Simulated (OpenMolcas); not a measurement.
# A workflow on CH4ClGa (SMILES [CH3][GaH][Cl])

Wanted: the energy (HF/ANO-R0), then the energy (CASSCF(2,2)/ANO-R1), then an energy scan (CASPT2(2,2)/ANO-R1), then an energy scan (SC-NEVPT2(2,2)/ANO-R1), then an energy scan (MC-PDFT[tPBE](2,2)/ANO-R1) of CH4ClGa. 

The calculation is run with OpenMolcas 26.06.

**1. The system as given**

CH4ClGa has 7 atoms, charge 0, and is taken as a singlet. SMILES: `[CH3][GaH][Cl]`. The shape is that of a PBE0-D4/def2-TZVP optimisation.

Bond lengths: C1–Ga2 1.952 Å, Ga2–Cl3 2.160 Å, C1–H4 1.093 Å, C1–H5 1.089 Å, C1–H6 1.093 Å, Ga2–H7 1.560 Å. Angles: C1–Ga2–Cl3 116.2°, C1–Ga2–H7 130.1°, Cl3–Ga2–H7 113.7°, Ga2–C1–H4 110.2°, Ga2–C1–H5 110.9°, Ga2–C1–H6 109.9°, H4–C1–H5 109.3°, H4–C1–H6 107.4°, H5–C1–H6 109.1°.

**2. The energy at HF/ANO-R0 (sfX2C) (run 1)**

File geom.xyz:

```xyz
7

C     -0.730500     0.588300    -0.200700
Ga     0.846300    -0.538100     0.035700
Cl     0.865000    -1.794800     1.792800
H     -0.435900     1.637200    -0.283800
H     -1.418300     0.473600     0.636300
H     -1.245900     0.318700    -1.126000
H      2.119300    -0.684800    -0.854300
```

File step1.inp:

```
&GATEWAY
 Coord=geom.xyz
 Basis=ANO-R0
 Group=NoSym

&SEWARD

&SCF
 PrOrbitals=0

&LOCALISATION
 Occupied
 Freeze
 Pipek-Mezey

&LOCALISATION
 FileOrb=$Project.LocOrb
 Virtual
 Pipek-Mezey
```

On the command line:

```bash
$ export MOLCAS_MEM=1860
$ pymolcas step1.inp > step1.log
```

Output:

```text
--- Start Module: gateway ---
[...]
--- Stop Module: gateway /rc=_RC_ALL_IS_WELL_ ---
[...]
      Basis functions           36
[...]
       Convergence after  10 Iterations
[...]
::    Total SCF energy                              -2443.0338360998
[...]
      Total spin, S                                     0.0000000000
[...]
      Total electronic charge=   58.000000
      Total            charge=   -0.000000
[...]
      Dipole Moment (debye):
      Origin of the operator (angstrom)=    0.6573   -0.7591    0.5095
                   X= -1.3767E+00               Y=  9.6759E-01               Z= -1.7346E-01           Total=  1.6916E+00
      Quadrupole Moment (debye*angstrom):
[...]
--- Start Module: localisation ---
[...]
--- Stop Module: localisation /rc=_RC_ALL_IS_WELL_ ---
--- Start Module: localisation ---
[...]
--- Stop Module: localisation /rc=_RC_ALL_IS_WELL_ ---
[...]
```

It took 9.9 s on 1 thread of AMD EPYC 7R43 (Zen 3), shared host; peak memory 0.41 GiB.

**3. A single-point energy at CASSCF(2,2)/ANO-R1 (sfX2C, RICD fitting) (run 2)**

geom.xyz is that of step 2.

File step2.input:

```
>>> EXPORT MOLCAS_PRINT=2

&gateway
 coord=geom.xyz
 basis=ANO-R0
 group=NoSym

&seward

&rasscf
 fileorb=$CurrDir/step1.LocOrb
 alter=2
 1 26 29
 1 30 36
 spin=1
 nactel=2 0 0
 inactive=28
 ras2=2
 orblisting=Nothing
>>> COPY $Project.RunFile RUNFIL1
>>> COPY $Project.RasOrb INPORB

&gateway
 coord=geom.xyz
 basis=ANO-R1
 group=NoSym
 ricd

&seward
>>> COPY $Project.RunFile RUNFIL2

&expbas

&rasscf
 fileorb=$Project.ExpOrb
 spin=1
 nactel=2 0 0
 inactive=28
 ras2=2
 orblisting=Nothing
```

On the command line:

```bash
$ export MOLCAS_MEM=1860
$ pymolcas step2.input > step2.log
```

Output:

```text
--- Start Module: gateway ---
[...]
--- Stop Module: gateway /rc=_RC_ALL_IS_WELL_ ---
[...]
      Basis functions           36
[...]
      Number of active orbitals                  2
[...]
      Spin quantum number                      0.0
[...]
      Active orbitals                            2
[...]
      Number of CSFs                             3
[...]
      Number of root(s) required                 1
[...]
      Convergence after 11 iterations
[...]
      printout of CI-coefficients larger than  0.05 for root  1
      energy=   -2443.046048
      conf/sym  11     Coeff  Weight
             1  20   0.99379 0.98762
             3  02  -0.11128 0.01238
      Natural orbitals and occupation numbers for root  1
      sym 1:   1.975235   0.024765
      ************************************************************************************************************************
      *                                                    Final results                                                     *
[...]
::    RASSCF root number  1 Total energy:  -2443.04604757
[...]
      Basis functions           91
[...]
--- Start Module: expbas ---
[...]
--- Stop Module: expbas /rc=_RC_ALL_IS_WELL_ ---
--- Start Module: rasscf ---
[...]
      Convergence after 13 iterations
[...]
      Natural orbitals and occupation numbers for root  1
      sym 1:   1.978843   0.021157
      ************************************************************************************************************************
      *                                                    Final results                                                     *
[...]
::    RASSCF root number  1 Total energy:  -2443.46696323
[...]
      Total electronic charge=   58.000000
      Total            charge=   -0.000000
[...]
      Dipole Moment (debye):
      Origin of the operator (angstrom)=    0.6573   -0.7591    0.5095
                   X= -7.0268E-01               Y=  1.8431E+00               Z= -1.9989E+00           Total=  2.8083E+00
      Quadrupole Moment (debye*angstrom):
[...]
--- Stop Module: rasscf /rc=_RC_ALL_IS_WELL_ ---
[...]
```

It took 33 s on 1 thread of AMD EPYC 7R43 (Zen 3), shared host; peak memory 0.41 GiB.

**4. The energy along one coordinate at CASPT2(2,2)/ANO-R1 (sfX2C, RICD fitting, ipea shift 0.25 Eh, pt2 variant SS) (run 3)**

File step3.input:

```
* CH4ClGa CASPT2
>>> COPY $CurrDir/step2.RasOrb $Project.RasOrb
>>> ForEach K in (1, 2, 3, 4, 5, 6, 7, 8, 9)

&gateway
  coord=$CurrDir/point$K.xyz
  basis=ANO-R1
  group=NoSym
  ricd

&seward

&rasscf
  fileorb=$Project.RasOrb
  spin=1
  nactel=2 0 0
  inactive=28
  ras2=2
  orblisting=Nothing

&caspt2
  imaginary=0.2
  frozen=15
>>> EndDo
```

On the command line:

```bash
$ export MOLCAS_MEM=1860
$ pymolcas step3.input > step3.log
```

Output:

```text
[...]
      Basis functions           91
[...]
      Number of active orbitals                  2
[...]
      Spin quantum number                      0.0
[...]
      Active orbitals                            2
[...]
      Number of CSFs                             3
[...]
      Number of root(s) required                 1
[...]
      Convergence after 12 iterations
[...]
      Natural orbitals and occupation numbers for root  1
      sym 1:   1.985867   0.014133
      ************************************************************************************************************************
      *                                                    Final results                                                     *
[...]
::    RASSCF root number  1 Total energy:  -2443.44737593
[...]
::    CASPT2 Root  1     Total energy:  -2444.19197788
[...]
      Convergence after 10 iterations
[...]
      Natural orbitals and occupation numbers for root  1
      sym 1:   1.978850   0.021150
      ************************************************************************************************************************
      *                                                    Final results                                                     *
[...]
      Convergence after 11 iterations
[...]
      Natural orbitals and occupation numbers for root  1
      sym 1:   1.655168   0.344832
      ************************************************************************************************************************
      *                                                    Final results                                                     *
[...]
      Convergence after 10 iterations
[...]
      Natural orbitals and occupation numbers for root  1
      sym 1:   1.389606   0.610394
      ************************************************************************************************************************
      *                                                    Final results                                                     *
[...]
      Convergence after 10 iterations
[...]
      Natural orbitals and occupation numbers for root  1
      sym 1:   1.162768   0.837232
      ************************************************************************************************************************
      *                                                    Final results                                                     *
[...]
::    RASSCF root number  1 Total energy:  -2443.35189805
[...]
::    CASPT2 Root  1     Total energy:  -2444.06771466
[...]
      Convergence after  9 iterations
[...]
::    RASSCF root number  1 Total energy:  -2443.35065414
[...]
::    CASPT2 Root  1     Total energy:  -2444.06605810
[...]
```

Wall time 3.6 min (1 thread of AMD EPYC 7R43 (Zen 3), shared host); peak memory 0.16 GiB.

The scan, from its lowest point:

```csv
Ga2–C1 (Å),energy (kJ/mol)
1.757,34.5
1.952,0.0
2.147,26.0
2.440,103.0
2.831,206.6
3.319,294.6
3.904,342.7
4.685,360.8
5.857,365.1
```

**5. An energy scan at SC-NEVPT2(2,2)/ANO-R1 (sfX2C, RICD fitting, pt2 variant SC-NEVPT2) (run 4)**

File step4.input:

```
* CH4ClGa NEVPT2
>>> COPY $CurrDir/step2.RasOrb $Project.RasOrb
>>> ForEach K in (1, 2, 3, 4, 5, 6, 7, 8, 9)

&gateway
 coord=$CurrDir/point$K.xyz
 basis=ANO-R1
 group=NoSym
 ricd

&seward

&rasscf
 fileorb=$Project.RasOrb
 spin=1
 nactel=2 0 0
 inactive=28
 ras2=2
 orblisting=Nothing

&caspt2
 sc-nevpt2
 frozen=15
>>> EndDo
```

On the command line:

```bash
$ export MOLCAS_MEM=1860
$ pymolcas step4.input > step4.log
```

Output:

```text
[...]
      Basis functions           91
[...]
      Number of active orbitals                  2
[...]
      Spin quantum number                      0.0
[...]
      Active orbitals                            2
[...]
      Number of CSFs                             3
[...]
      Number of root(s) required                 1
[...]
      Convergence after 12 iterations
[...]
      printout of CI-coefficients larger than  0.05 for root  1
      energy=   -2443.447376
      conf/sym  11     Coeff  Weight
             1  20   0.99646 0.99293
             3  02  -0.08406 0.00707
      Natural orbitals and occupation numbers for root  1
      sym 1:   1.985867   0.014133
      ************************************************************************************************************************
      *                                                    Final results                                                     *
[...]
::    RASSCF root number  1 Total energy:  -2443.44737593
[...]
      E2 (Variational):          -0.7400098607
[...]
::    SC-NEVPT2 Root  1     Total energy:  -2444.18728301
[...]
      Convergence after 10 iterations
[...]
      Natural orbitals and occupation numbers for root  1
      sym 1:   1.978850   0.021150
      ************************************************************************************************************************
      *                                                    Final results                                                     *
[...]
      Convergence after 11 iterations
[...]
      Natural orbitals and occupation numbers for root  1
      sym 1:   1.655168   0.344832
      ************************************************************************************************************************
      *                                                    Final results                                                     *
[...]
      Convergence after 10 iterations
[...]
      Natural orbitals and occupation numbers for root  1
      sym 1:   1.389606   0.610394
      ************************************************************************************************************************
      *                                                    Final results                                                     *
[...]
      Convergence after 10 iterations
[...]
::    RASSCF root number  1 Total energy:  -2443.35189805
[...]
::    SC-NEVPT2 Root  1     Total energy:  -2444.06527363
[...]
      Convergence after  9 iterations
[...]
::    RASSCF root number  1 Total energy:  -2443.35065414
[...]
      E2 (Variational):          -0.7129149718
[...]
      Reference weight:           0.85110
[...]
::    SC-NEVPT2 Root  1     Total energy:  -2444.06356911
[...]
```

Wall time 3.3 min (1 thread of AMD EPYC 7R43 (Zen 3), shared host); peak memory 0.16 GiB.

The scan, from its lowest point:

```
Ga2–C1 (Å)  energy (kJ/mol)
     1.757             38.0
     1.952              0.0
     2.147             23.1
     2.440             97.9
     2.831            202.2
     3.319            292.4
     3.904            340.9
     4.685            358.4
     5.857            362.8
```

**6. The energy along one coordinate at MC-PDFT[tPBE](2,2)/ANO-R1 (sfX2C, RICD fitting) (run 5)**

File step5.input:

```
* CH4ClGa MC-PDFT
>>> COPY $CurrDir/step2.RasOrb $Project.RasOrb
>>> ForEach K in (1, 2, 3, 4, 5, 6, 7, 8, 9)

&gateway
 coord=$CurrDir/point$K.xyz
 basis=ANO-R1
 group=NoSym
 ricd

&seward

&rasscf
 fileorb=$Project.RasOrb
 spin=1
 nactel=2 0 0
 inactive=28
 ras2=2
 orblisting=Nothing

&mcpdft
 ksdft=T:PBE
>>> EndDo
```

On the command line:

```bash
$ export MOLCAS_MEM=1860
$ pymolcas step5.input > step5.log
```

Output:

```text
--- Start Module: gateway ---
[...]
      Basis functions           91
[...]
      Number of active orbitals                  2
[...]
      Spin quantum number                      0.0
[...]
      Active orbitals                            2
[...]
      Number of CSFs                             3
[...]
      Number of root(s) required                 1
[...]
      Convergence after 12 iterations
[...]
      printout of CI-coefficients larger than  0.05 for root  1
      energy=   -2443.447376
      conf/sym  11     Coeff  Weight
             1  20   0.99646 0.99293
             3  02  -0.08406 0.00707
      Natural orbitals and occupation numbers for root  1
      sym 1:   1.985867   0.014133
      ************************************************************************************************************************
      *                                                    Final results                                                     *
[...]
::    RASSCF root number  1 Total energy:  -2443.44737593
[...]
::    MCPDFT root number  1 Total energy:  -2445.57297097
[...]
      Convergence after 10 iterations
[...]
      Natural orbitals and occupation numbers for root  1
      sym 1:   1.978850   0.021150
      ************************************************************************************************************************
      *                                                    Final results                                                     *
[...]
      Convergence after 11 iterations
[...]
      Natural orbitals and occupation numbers for root  1
      sym 1:   1.655168   0.344832
      ************************************************************************************************************************
      *                                                    Final results                                                     *
[...]
      Convergence after 10 iterations
[...]
      Natural orbitals and occupation numbers for root  1
      sym 1:   1.389606   0.610394
      ************************************************************************************************************************
      *                                                    Final results                                                     *
[...]
      Convergence after 10 iterations
[...]
::    RASSCF root number  1 Total energy:  -2443.35189805
[...]
::    MCPDFT root number  1 Total energy:  -2445.44582094
[...]
      Convergence after  9 iterations
[...]
::    RASSCF root number  1 Total energy:  -2443.35065414
[...]
      Total electronic charge=   58.000000
      Total            charge=   -0.000000
[...]
::    MCPDFT root number  1 Total energy:  -2445.44458271
[...]
```

It took 2 min on 1 thread of AMD EPYC 7R43 (Zen 3), shared host; peak memory 0.16 GiB.

The scan, from its lowest point:

| Ga2–C1 (Å) | energy (kJ/mol) |
| --- | --- |
| 1.757 | 35.7 |
| 1.952 | 0.0 |
| 2.147 | 23.6 |
| 2.440 | 97.6 |
| 2.831 | 201.9 |
| 3.319 | 296.7 |
| 3.904 | 350.9 |
| 4.685 | 369.5 |
| 5.857 | 372.8 |

**7. Summary of results**

| quantity | value |
| --- | --- |
| run 1, HF/ANO-R0: total energy | -2443.03384 Eh |
| run 1, HF/ANO-R0: dipole moment | 1.69 D |
| run 1, HF/ANO-R0: HOMO energy | -11.41 eV |
| run 1, HF/ANO-R0: LUMO energy | 0.40 eV |
| run 1, HF/ANO-R0: HOMO–LUMO gap | 11.81 eV |
| run 2, CASSCF(2,2)/ANO-R1: total energy | -2443.46696 Eh |
| run 2, CASSCF(2,2)/ANO-R1: dipole moment (CASSCF density) | 2.81 D |
| run 3, CASPT2(2,2)/ANO-R1: lowest energy of the scan | -2444.20513 Eh |
| run 4, SC-NEVPT2(2,2)/ANO-R1: lowest energy of the scan | -2444.20177 Eh |
| run 5, MC-PDFT[tPBE](2,2)/ANO-R1: lowest energy of the scan | -2445.58656 Eh |

**Reading.** Mulliken charges (run 2, CASSCF(2,2)/ANO-R1) run from -0.43 on C1 to +0.70 on Ga2.
